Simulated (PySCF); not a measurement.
# Solver options tried on Se⁻, part 2 of 3

PySCF 2.14.0; each run moves one setting of the base script, with the edits that it forces.

### 5 Damping 0.95

Edit 3 changes damping: none → 0.95.

Contents of input.py:

```python
from pyscf import gto, scf

mol = gto.M(
    atom='Se 0 0 0',
    basis='sapporo-dkh3-dzp-2012',
    charge=-1,
    spin=1,
    verbose=4,
)
mf = scf.UHF(mol)
mf = mf.sfx2c1e()
mf = mf.density_fit(auxbasis='def2-universal-jkfit')
mf.damp = 0.95
mf.diis_start_cycle = 8
mf.kernel()
mf.analyze()
print('orbital energies (hartree):', [e[max(0, n-3):n+3].round(4) for e, n in zip(mf.mo_energy, mol.nelec)])
```

Started as:

```sh
$ OMP_NUM_THREADS=1 python input.py
```

The program printed:

```text
PySCF version 2.14.0

[INPUT] verbose = 4
[INPUT] num. atoms = 1
[INPUT] num. electrons = 35
[INPUT] charge = -1
[INPUT] spin (= nelec alpha-beta = 2S) = 1
[INPUT] symmetry False subgroup None
[INPUT] Mole.unit = angstrom
[INPUT] Symbol           X                Y                Z      unit          X                Y                Z       unit  Magmom
[INPUT]  1 Se     0.000000000000   0.000000000000   0.000000000000 AA    0.000000000000   0.000000000000   0.000000000000 Bohr   0.0

nuclear repulsion = 0
number of shells = 15
number of NR pGTOs = 119
number of NR cGTOs = 43
basis = sapporo-dkh3-dzp-2012
ecp = {}

******** <class 'pyscf.df.df_jk.DFsfX2C1eUHF'> ********
method = DFsfX2C1eUHF
initial guess = minao
damping factor = 0.95
level_shift factor = 0
DIIS = <class 'pyscf.scf.diis.CDIIS'>
diis_start_cycle = 8
diis_space = 8
diis_damp = 0
SCF conv_tol = 1e-09
SCF conv_tol_grad = None
SCF max_cycles = 50
direct_scf = False
number electrons alpha = 18  beta = 17

******** <class 'pyscf.x2c.sfx2c1e.SpinFreeX2CHelper'> ********
approx = 1e
xuncontract = 1
Set gradient conv threshold to 3.16228e-05
******** <class 'pyscf.df.df.DF'> ********
auxbasis = def2-universal-jkfit
init E= -2427.7409997688
[... the frontier-level lines of each cycle are left out ...]

cycle= 1 E= -2428.03497608658  delta_E= -0.294  |g|= 0.154  |ddm|= 0.828
cycle= 2 E= -2428.03737786996  delta_E= -0.0024  |g|= 0.144  |ddm|= 0.0229
cycle= 3 E= -2428.03950517607  delta_E= -0.00213  |g|= 0.136  |ddm|= 0.0215
cycle= 4 E= -2428.04139006765  delta_E= -0.00188  |g|= 0.128  |ddm|= 0.0201
cycle= 5 E= -2428.04306087049  delta_E= -0.00167  |g|= 0.12  |ddm|= 0.0189
cycle= 6 E= -2428.04454259156  delta_E= -0.00148  |g|= 0.113  |ddm|= 0.0177
cycle= 7 E= -2428.04585729578  delta_E= -0.00131  |g|= 0.107  |ddm|= 0.0166
cycle= 8 E= -2428.0561022051  delta_E= -0.0102  |g|= 0.0517  |ddm|= 0.297
cycle= 9 E= -2428.05669159995  delta_E= -0.000589  |g|= 0.04  |ddm|= 0.0571
cycle= 10 E= -2428.0568709783  delta_E= -0.000179  |g|= 0.00403  |ddm|= 0.0136
cycle= 11 E= -2428.05689073745  delta_E= -1.98e-05  |g|= 0.00147  |ddm|= 0.00911
cycle= 12 E= -2428.05689409564  delta_E= -3.36e-06  |g|= 0.000298  |ddm|= 0.00523
cycle= 13 E= -2428.05689429263  delta_E= -1.97e-07  |g|= 7.2e-05  |ddm|= 0.00152
cycle= 14 E= -2428.05689430674  delta_E= -1.41e-08  |g|= 2.49e-05  |ddm|= 0.000389
cycle= 15 E= -2428.05689430885  delta_E= -2.11e-09  |g|= 1.97e-06  |ddm|= 0.000197
cycle= 16 E= -2428.05689430886  delta_E= -5.91e-12  |g|= 1.39e-07  |ddm|= 1.09e-05
Extra cycle  E= -2428.05689430885  delta_E= 4.55e-13  |g|= 4.57e-08  |ddm|= 3.3e-07
converged SCF energy = -2428.05689430885  <S^2> = 0.75651381  2S+1 = 2.0065032
**** SCF Summaries ****
Total Energy =                       -2428.056894308854680
Nuclear Repulsion Energy =               0.000000000000000
One-electron Energy =                -3389.916987736656210
Two-electron Energy =                  961.860093427801417
Two-electron Coulomb Energy =         1048.947894639709830
DFT Exchange-Correlation Energy =      -87.087801211908413
**** MO energy ****
                             alpha | beta                alpha | beta
MO #1   energy= -467.755425556007  | -467.752351710164  occ= 1 | 1
MO #2   energy= -62.0197083996704  | -62.0182755768039  occ= 1 | 1
MO #3   energy= -54.3481877115983  | -54.3419402999336  occ= 1 | 1
MO #4   energy= -54.3428039134704  | -54.3419402999028  occ= 1 | 1
MO #5   energy= -54.3428039134397  | -54.3396826857286  occ= 1 | 1
MO #6   energy= -8.89826391967642  | -8.89237646897438  occ= 1 | 1
MO #7   energy= -6.42243415099316  | -6.40304377858186  occ= 1 | 1
MO #8   energy= -6.40440614491399  | -6.40304377856426  occ= 1 | 1
MO #9   energy= -6.40440614489642  | -6.40080886512994  occ= 1 | 1
MO #10  energy= -2.28906591366826  | -2.28098627457103  occ= 1 | 1
MO #11  energy= -2.28471112514436  | -2.27860387329914  occ= 1 | 1
MO #12  energy= -2.28471112513378  | -2.27860387328858  occ= 1 | 1
MO #13  energy= -2.27198723215606  | -2.27174939000497  occ= 1 | 1
MO #14  energy= -2.27198723215027  | -2.27174938999918  occ= 1 | 1
MO #15  energy= -0.613262044545559 | -0.522022919597024 occ= 1 | 1
MO #16  energy= -0.143122018639817 | -0.0657530974868113 occ= 1 | 1
MO #17  energy= -0.085414464854507 | -0.0657530974822756 occ= 1 | 1
MO #18  energy= -0.08541446484998  | 0.251832984185898  occ= 1 | 0
MO #19  energy= 0.538802042581365  | 0.578640304910902  occ= 0 | 0
MO #20  energy= 0.571529606200738  | 0.578640304925851  occ= 0 | 0
MO #21  energy= 0.571529606215986  | 0.614677249093205  occ= 0 | 0
MO #22  energy= 0.739804227849682  | 0.762269054725268  occ= 0 | 0
MO #23  energy= 0.857001208542105  | 0.91242146704729   occ= 0 | 0
MO #24  energy= 0.867973646703766  | 0.912421467073106  occ= 0 | 0
MO #25  energy= 0.867973646715347  | 0.938564968441709  occ= 0 | 0
MO #26  energy= 0.905191943084055  | 0.938564968453233  occ= 0 | 0
MO #27  energy= 0.905191943109875  | 0.949228329683457  occ= 0 | 0
MO #28  energy= 4.32401619494561   | 4.36260414596237   occ= 0 | 0
MO #29  energy= 4.3576195548211    | 4.36260414597558   occ= 0 | 0
MO #30  energy= 4.35761955483437   | 4.36717134192675   occ= 0 | 0
MO #31  energy= 5.33863055357396   | 5.3567779720778    occ= 0 | 0
MO #32  energy= 5.34541692433974   | 5.35939526658531   occ= 0 | 0
MO #33  energy= 5.34541692434836   | 5.35939526659389   occ= 0 | 0
MO #34  energy= 5.36539203110598   | 5.36702822216782   occ= 0 | 0
MO #35  energy= 5.36539203111461   | 5.36702822217646   occ= 0 | 0
MO #36  energy= 6.23367086658508   | 6.24438554862046   occ= 0 | 0
MO #37  energy= 10.9225576847806   | 10.9262498008233   occ= 0 | 0
MO #38  energy= 10.9246325348428   | 10.9279092984339   occ= 0 | 0
MO #39  energy= 10.9246325348527   | 10.9279092984439   occ= 0 | 0
MO #40  energy= 10.9308617823356   | 10.9328926118379   occ= 0 | 0
MO #41  energy= 10.9308617823404   | 10.9328926118427   occ= 0 | 0
MO #42  energy= 10.9412602260248   | 10.9412146340712   occ= 0 | 0
MO #43  energy= 10.9412602260296   | 10.941214634076    occ= 0 | 0

To work with the spin densities directly, `use mulliken_meta_spin()` only printing them here.

 ** Mulliken spin pop alpha/beta on meta-lowdin orthogonal AOs **
 ** Mulliken Spin Density (per AO)  **
spin_pop of  0 Se 1s       -0.00000
spin_pop of  0 Se 2s       -0.00000
spin_pop of  0 Se 3s        0.00000
spin_pop of  0 Se 4s        0.00025
spin_pop of  0 Se 5s        0.00020
spin_pop of  0 Se 6s        0.00001
spin_pop of  0 Se 2px      -0.00000
spin_pop of  0 Se 2py      -0.00000
spin_pop of  0 Se 2pz      -0.00000
spin_pop of  0 Se 3px       0.00000
spin_pop of  0 Se 3py       0.00001
spin_pop of  0 Se 3pz       0.00000
spin_pop of  0 Se 4px       0.10182
spin_pop of  0 Se 4py       0.87022
spin_pop of  0 Se 4pz       0.03121
spin_pop of  0 Se 5px      -0.00250
spin_pop of  0 Se 5py       0.00207
spin_pop of  0 Se 5pz      -0.00292
spin_pop of  0 Se 6px       0.00001
spin_pop of  0 Se 6py       0.00007
spin_pop of  0 Se 6pz       0.00001
spin_pop of  0 Se 3dxy     -0.00001
spin_pop of  0 Se 3dyz     -0.00001
spin_pop of  0 Se 3dz^2    -0.00000
spin_pop of  0 Se 3dxz     -0.00000
spin_pop of  0 Se 3dx2-y2   -0.00001
spin_pop of  0 Se 4dxy     -0.00011
spin_pop of  0 Se 4dyz     -0.00003
spin_pop of  0 Se 4dz^2    -0.00009
spin_pop of  0 Se 4dxz     -0.00000
spin_pop of  0 Se 4dx2-y2   -0.00020
spin_pop of  0 Se 5dxy      0.00000
spin_pop of  0 Se 5dyz      0.00000
spin_pop of  0 Se 5dz^2     0.00000
spin_pop of  0 Se 5dxz      0.00000
spin_pop of  0 Se 5dx2-y2    0.00000
spin_pop of  0 Se 4f-3      0.00000
spin_pop of  0 Se 4f-2      0.00000
spin_pop of  0 Se 4f-1      0.00000
spin_pop of  0 Se 4f+0      0.00000
spin_pop of  0 Se 4f+1      0.00000
spin_pop of  0 Se 4f+2      0.00000
spin_pop of  0 Se 4f+3      0.00000
 ** Mulliken Spin Density (per atom)  **
spin density of  0 Se =      1.00000
 ** Mulliken pop alpha/beta on meta-lowdin orthogonal AOs **
 ** Mulliken pop       alpha | beta **
pop of  0 Se 1s        1.00000 | 1.00000
pop of  0 Se 2s        1.00000 | 1.00000
pop of  0 Se 3s        1.00000 | 1.00000
pop of  0 Se 4s        0.99756 | 0.99731
pop of  0 Se 5s        0.00117 | 0.00097
pop of  0 Se 6s        0.00001 | 0.00000
pop of  0 Se 2px       1.00000 | 1.00000
pop of  0 Se 2py       1.00000 | 1.00000
pop of  0 Se 2pz       1.00000 | 1.00000
pop of  0 Se 3px       1.00000 | 1.00000
pop of  0 Se 3py       1.00000 | 0.99999
pop of  0 Se 3pz       1.00000 | 1.00000
pop of  0 Se 4px       0.99206 | 0.89024
pop of  0 Se 4py       0.99638 | 0.12616
pop of  0 Se 4pz       0.99167 | 0.96045
pop of  0 Se 5px       0.00787 | 0.01037
pop of  0 Se 5py       0.00354 | 0.00147
pop of  0 Se 5pz       0.00827 | 0.01119
pop of  0 Se 6px       0.00007 | 0.00006
pop of  0 Se 6py       0.00008 | 0.00001
pop of  0 Se 6pz       0.00007 | 0.00006
pop of  0 Se 3dxy      0.99999 | 1.00000
pop of  0 Se 3dyz      0.99999 | 1.00000
pop of  0 Se 3dz^2     0.99999 | 1.00000
pop of  0 Se 3dxz      1.00000 | 1.00000
pop of  0 Se 3dx2-y2    0.99999 | 0.99999
pop of  0 Se 4dxy      0.00034 | 0.00045
pop of  0 Se 4dyz      0.00010 | 0.00013
pop of  0 Se 4dz^2     0.00027 | 0.00036
pop of  0 Se 4dxz      0.00001 | 0.00002
pop of  0 Se 4dx2-y2    0.00057 | 0.00077
pop of  0 Se 5dxy      0.00000 | 0.00000
pop of  0 Se 5dyz      0.00000 | 0.00000
pop of  0 Se 5dz^2     0.00000 | 0.00000
pop of  0 Se 5dxz      0.00000 | 0.00000
pop of  0 Se 5dx2-y2    0.00000 | 0.00000
pop of  0 Se 4f-3      0.00000 | 0.00000
pop of  0 Se 4f-2      0.00000 | 0.00000
pop of  0 Se 4f-1      0.00000 | 0.00000
pop of  0 Se 4f+0      0.00000 | 0.00000
pop of  0 Se 4f+1      0.00000 | 0.00000
pop of  0 Se 4f+2      0.00000 | 0.00000
pop of  0 Se 4f+3      0.00000 | 0.00000
In total            18.00000 | 17.00000
 ** Mulliken atomic charges   ( Nelec_alpha | Nelec_beta ) **
charge of  0Se =     -1.00000  (    18.00000     17.00000 )
Dipole moment(X, Y, Z, Debye): -0.00000, -0.00000, -0.00000
orbital energies (hartree): [array([-0.1431, -0.0854, -0.0854,  0.5388,  0.5715,  0.5715]), array([-0.522 , -0.0658, -0.0658,  0.2518,  0.5786,  0.5786])]
```

Run time: 0.7 s. Hardware: 1 thread of Intel Xeon 6975P-C, shared host.

Result: E(SCF) = -2428.056894 Eh (no change), 16 cycles, ⟨S²⟩ = 0.757.

The script also starts DIIS later, which adds to the count of cycles.

### 6 DIIS space 2

Edit 4 changes DIIS space: default → 2.

Contents of input.py:

```python
from pyscf import gto, scf

mol = gto.M(
    atom='Se 0 0 0',
    basis='sapporo-dkh3-dzp-2012',
    charge=-1,
    spin=1,
    verbose=4,
)
mf = scf.UHF(mol)
mf = mf.sfx2c1e()
mf = mf.density_fit(auxbasis='def2-universal-jkfit')
mf.diis_space = 2
mf.kernel()
mf.analyze()
print('orbital energies (hartree):', [e[max(0, n-3):n+3].round(4) for e, n in zip(mf.mo_energy, mol.nelec)])
```

Started as:

```sh
$ OMP_NUM_THREADS=1 python input.py
```

The program printed:

```text
PySCF version 2.14.0

[INPUT] verbose = 4
[INPUT] num. atoms = 1
[INPUT] num. electrons = 35
[INPUT] charge = -1
[INPUT] spin (= nelec alpha-beta = 2S) = 1
[INPUT] symmetry False subgroup None
[INPUT] Mole.unit = angstrom
[INPUT] Symbol           X                Y                Z      unit          X                Y                Z       unit  Magmom
[INPUT]  1 Se     0.000000000000   0.000000000000   0.000000000000 AA    0.000000000000   0.000000000000   0.000000000000 Bohr   0.0

nuclear repulsion = 0
number of shells = 15
number of NR pGTOs = 119
number of NR cGTOs = 43
basis = sapporo-dkh3-dzp-2012
ecp = {}

******** <class 'pyscf.df.df_jk.DFsfX2C1eUHF'> ********
method = DFsfX2C1eUHF
initial guess = minao
damping factor = 0
level_shift factor = 0
DIIS = <class 'pyscf.scf.diis.CDIIS'>
diis_start_cycle = 1
diis_space = 2
diis_damp = 0
SCF conv_tol = 1e-09
SCF conv_tol_grad = None
SCF max_cycles = 50
direct_scf = False
number electrons alpha = 18  beta = 17

******** <class 'pyscf.x2c.sfx2c1e.SpinFreeX2CHelper'> ********
approx = 1e
xuncontract = 1
Set gradient conv threshold to 3.16228e-05
******** <class 'pyscf.df.df.DF'> ********
auxbasis = def2-universal-jkfit
init E= -2427.7409997688
[... the frontier-level lines of each cycle are left out ...]

cycle= 1 E= -2428.03497608658  delta_E= -0.294  |g|= 0.154  |ddm|= 0.828
cycle= 2 E= -2428.05516415714  delta_E= -0.0202  |g|= 0.0887  |ddm|= 0.432
cycle= 3 E= -2428.05671404816  delta_E= -0.00155  |g|= 0.0248  |ddm|= 0.0588
cycle= 4 E= -2428.05686119124  delta_E= -0.000147  |g|= 0.00525  |ddm|= 0.0178
cycle= 5 E= -2428.05688922318  delta_E= -2.8e-05  |g|= 0.00184  |ddm|= 0.0106
cycle= 6 E= -2428.05689322996  delta_E= -4.01e-06  |g|= 0.00111  |ddm|= 0.00439
cycle= 7 E= -2428.0568938936  delta_E= -6.64e-07  |g|= 0.000526  |ddm|= 0.00142
cycle= 8 E= -2428.05689417644  delta_E= -2.83e-07  |g|= 0.000241  |ddm|= 0.00107
cycle= 9 E= -2428.05689427524  delta_E= -9.88e-08  |g|= 0.00013  |ddm|= 0.000738
cycle= 10 E= -2428.0568943  delta_E= -2.48e-08  |g|= 7.86e-05  |ddm|= 0.000384
cycle= 11 E= -2428.05689430457  delta_E= -4.57e-09  |g|= 4.23e-05  |ddm|= 0.000122
cycle= 12 E= -2428.05689430714  delta_E= -2.57e-09  |g|= 2.39e-05  |ddm|= 0.000106
cycle= 13 E= -2428.05689430834  delta_E= -1.2e-09  |g|= 1.44e-05  |ddm|= 8.53e-05
cycle= 14 E= -2428.05689430869  delta_E= -3.47e-10  |g|= 9.16e-06  |ddm|= 4.5e-05
Extra cycle  E= -2428.05689430879  delta_E= -1e-10  |g|= 5.93e-06  |ddm|= 2.2e-05
converged SCF energy = -2428.05689430879  <S^2> = 0.75651311  2S+1 = 2.0065025
**** SCF Summaries ****
Total Energy =                       -2428.056894308791016
Nuclear Repulsion Energy =               0.000000000000000
One-electron Energy =                -3389.916935423598261
Two-electron Energy =                  961.860041114807132
Two-electron Coulomb Energy =         1048.947839343355781
DFT Exchange-Correlation Energy =      -87.087798228548650
**** MO energy ****
                             alpha | beta                alpha | beta
MO #1   energy= -467.755421682372  | -467.752348249552  occ= 1 | 1
MO #2   energy= -62.0197051867036  | -62.0182725672104  occ= 1 | 1
MO #3   energy= -54.3481844571177  | -54.3419372822783  occ= 1 | 1
MO #4   energy= -54.3428005149784  | -54.3419372822476  occ= 1 | 1
MO #5   energy= -54.3428005149477  | -54.339679590692   occ= 1 | 1
MO #6   energy= -8.8982620184413   | -8.89237541612914  occ= 1 | 1
MO #7   energy= -6.42243252926297  | -6.40304280930881  occ= 1 | 1
MO #8   energy= -6.40440414306153  | -6.4030428092912   occ= 1 | 1
MO #9   energy= -6.40440414304395  | -6.40080772454974  occ= 1 | 1
MO #10  energy= -2.28906453985372  | -2.28098513469174  occ= 1 | 1
MO #11  energy= -2.28470965884164  | -2.27860269275964  occ= 1 | 1
MO #12  energy= -2.28470965883104  | -2.27860269274906  occ= 1 | 1
MO #13  energy= -2.27198550226334  | -2.27174810357728  occ= 1 | 1
MO #14  energy= -2.27198550225756  | -2.27174810357151  occ= 1 | 1
MO #15  energy= -0.61325890729327  | -0.522025893273474 occ= 1 | 1
MO #16  energy= -0.14312056389563  | -0.0657552512457484 occ= 1 | 1
MO #17  energy= -0.0854124551928187 | -0.0657552512412136 occ= 1 | 1
MO #18  energy= -0.0854124551882854 | 0.251833150906954  occ= 1 | 0
MO #19  energy= 0.538802902460887  | 0.578638887217885  occ= 0 | 0
MO #20  energy= 0.571530775543253  | 0.57863888723284   occ= 0 | 0
MO #21  energy= 0.571530775558492  | 0.614676765425958  occ= 0 | 0
MO #22  energy= 0.73980422856838   | 0.762269281288562  occ= 0 | 0
MO #23  energy= 0.857001888285069  | 0.912420592891434  occ= 0 | 0
MO #24  energy= 0.867974423304851  | 0.912420592917246  occ= 0 | 0
MO #25  energy= 0.867974423316423  | 0.938564411085774  occ= 0 | 0
MO #26  energy= 0.905193069204493  | 0.938564411097333  occ= 0 | 0
MO #27  energy= 0.905193069230314  | 0.949227909519475  occ= 0 | 0
MO #28  energy= 4.32401756661659   | 4.36260380532671   occ= 0 | 0
MO #29  energy= 4.35762144707927   | 4.36260380533984   occ= 0 | 0
MO #30  energy= 4.3576214470924    | 4.36717151872222   occ= 0 | 0
MO #31  energy= 5.33863178653754   | 5.35677847431367   occ= 0 | 0
MO #32  energy= 5.34541827231734   | 5.35939578611854   occ= 0 | 0
MO #33  energy= 5.34541827232597   | 5.35939578612714   occ= 0 | 0
MO #34  energy= 5.36539370286306   | 5.36702878431049   occ= 0 | 0
MO #35  energy= 5.36539370287162   | 5.36702878431908   occ= 0 | 0
MO #36  energy= 6.23367242940827   | 6.24438568874109   occ= 0 | 0
MO #37  energy= 10.9225588949352   | 10.9262508338097   occ= 0 | 0
MO #38  energy= 10.9246337874623   | 10.9279103623642   occ= 0 | 0
MO #39  energy= 10.9246337874722   | 10.927910362374    occ= 0 | 0
MO #40  energy= 10.9308631625508   | 10.9328937687257   occ= 0 | 0
MO #41  energy= 10.9308631625555   | 10.9328937687305   occ= 0 | 0
MO #42  energy= 10.9412618196118   | 10.9412159463322   occ= 0 | 0
MO #43  energy= 10.9412618196166   | 10.9412159463371   occ= 0 | 0

To work with the spin densities directly, `use mulliken_meta_spin()` only printing them here.

 ** Mulliken spin pop alpha/beta on meta-lowdin orthogonal AOs **
 ** Mulliken Spin Density (per AO)  **
spin_pop of  0 Se 1s       -0.00000
spin_pop of  0 Se 2s       -0.00000
spin_pop of  0 Se 3s        0.00000
spin_pop of  0 Se 4s        0.00025
spin_pop of  0 Se 5s        0.00020
spin_pop of  0 Se 6s        0.00001
spin_pop of  0 Se 2px      -0.00000
spin_pop of  0 Se 2py      -0.00000
spin_pop of  0 Se 2pz      -0.00000
spin_pop of  0 Se 3px       0.00000
spin_pop of  0 Se 3py       0.00001
spin_pop of  0 Se 3pz       0.00000
spin_pop of  0 Se 4px       0.10182
spin_pop of  0 Se 4py       0.87022
spin_pop of  0 Se 4pz       0.03121
spin_pop of  0 Se 5px      -0.00250
spin_pop of  0 Se 5py       0.00207
spin_pop of  0 Se 5pz      -0.00292
spin_pop of  0 Se 6px       0.00001
spin_pop of  0 Se 6py       0.00007
spin_pop of  0 Se 6pz       0.00001
spin_pop of  0 Se 3dxy     -0.00001
spin_pop of  0 Se 3dyz     -0.00001
spin_pop of  0 Se 3dz^2    -0.00000
spin_pop of  0 Se 3dxz     -0.00000
spin_pop of  0 Se 3dx2-y2   -0.00001
spin_pop of  0 Se 4dxy     -0.00011
spin_pop of  0 Se 4dyz     -0.00003
spin_pop of  0 Se 4dz^2    -0.00009
spin_pop of  0 Se 4dxz     -0.00000
spin_pop of  0 Se 4dx2-y2   -0.00020
spin_pop of  0 Se 5dxy      0.00000
spin_pop of  0 Se 5dyz      0.00000
spin_pop of  0 Se 5dz^2     0.00000
spin_pop of  0 Se 5dxz      0.00000
spin_pop of  0 Se 5dx2-y2    0.00000
spin_pop of  0 Se 4f-3      0.00000
spin_pop of  0 Se 4f-2      0.00000
spin_pop of  0 Se 4f-1      0.00000
spin_pop of  0 Se 4f+0      0.00000
spin_pop of  0 Se 4f+1      0.00000
spin_pop of  0 Se 4f+2      0.00000
spin_pop of  0 Se 4f+3      0.00000
 ** Mulliken Spin Density (per atom)  **
spin density of  0 Se =      1.00000
 ** Mulliken pop alpha/beta on meta-lowdin orthogonal AOs **
 ** Mulliken pop       alpha | beta **
pop of  0 Se 1s        1.00000 | 1.00000
pop of  0 Se 2s        1.00000 | 1.00000
pop of  0 Se 3s        1.00000 | 1.00000
pop of  0 Se 4s        0.99756 | 0.99731
pop of  0 Se 5s        0.00117 | 0.00097
pop of  0 Se 6s        0.00001 | 0.00000
pop of  0 Se 2px       1.00000 | 1.00000
pop of  0 Se 2py       1.00000 | 1.00000
pop of  0 Se 2pz       1.00000 | 1.00000
pop of  0 Se 3px       1.00000 | 1.00000
pop of  0 Se 3py       1.00000 | 0.99999
pop of  0 Se 3pz       1.00000 | 1.00000
pop of  0 Se 4px       0.99206 | 0.89024
pop of  0 Se 4py       0.99638 | 0.12616
pop of  0 Se 4pz       0.99167 | 0.96046
pop of  0 Se 5px       0.00787 | 0.01037
pop of  0 Se 5py       0.00354 | 0.00147
pop of  0 Se 5pz       0.00827 | 0.01118
pop of  0 Se 6px       0.00007 | 0.00006
pop of  0 Se 6py       0.00008 | 0.00001
pop of  0 Se 6pz       0.00007 | 0.00006
pop of  0 Se 3dxy      0.99999 | 1.00000
pop of  0 Se 3dyz      0.99999 | 1.00000
pop of  0 Se 3dz^2     0.99999 | 1.00000
pop of  0 Se 3dxz      1.00000 | 1.00000
pop of  0 Se 3dx2-y2    0.99999 | 0.99999
pop of  0 Se 4dxy      0.00034 | 0.00045
pop of  0 Se 4dyz      0.00010 | 0.00013
pop of  0 Se 4dz^2     0.00027 | 0.00036
pop of  0 Se 4dxz      0.00001 | 0.00002
pop of  0 Se 4dx2-y2    0.00057 | 0.00077
pop of  0 Se 5dxy      0.00000 | 0.00000
pop of  0 Se 5dyz      0.00000 | 0.00000
pop of  0 Se 5dz^2     0.00000 | 0.00000
pop of  0 Se 5dxz      0.00000 | 0.00000
pop of  0 Se 5dx2-y2    0.00000 | 0.00000
pop of  0 Se 4f-3      0.00000 | 0.00000
pop of  0 Se 4f-2      0.00000 | 0.00000
pop of  0 Se 4f-1      0.00000 | 0.00000
pop of  0 Se 4f+0      0.00000 | 0.00000
pop of  0 Se 4f+1      0.00000 | 0.00000
pop of  0 Se 4f+2      0.00000 | 0.00000
pop of  0 Se 4f+3      0.00000 | 0.00000
In total            18.00000 | 17.00000
 ** Mulliken atomic charges   ( Nelec_alpha | Nelec_beta ) **
charge of  0Se =     -1.00000  (    18.00000     17.00000 )
Dipole moment(X, Y, Z, Debye): -0.00000, -0.00000, -0.00000
orbital energies (hartree): [array([-0.1431, -0.0854, -0.0854,  0.5388,  0.5715,  0.5715]), array([-0.522 , -0.0658, -0.0658,  0.2518,  0.5786,  0.5786])]
```

Run time: 0.69 s. Hardware: 1 thread of Intel Xeon 6975P-C, shared host.

Result: E(SCF) = -2428.056894 Eh (no change), 14 cycles, ⟨S²⟩ = 0.757.

(Continued in part 3 of 3.)
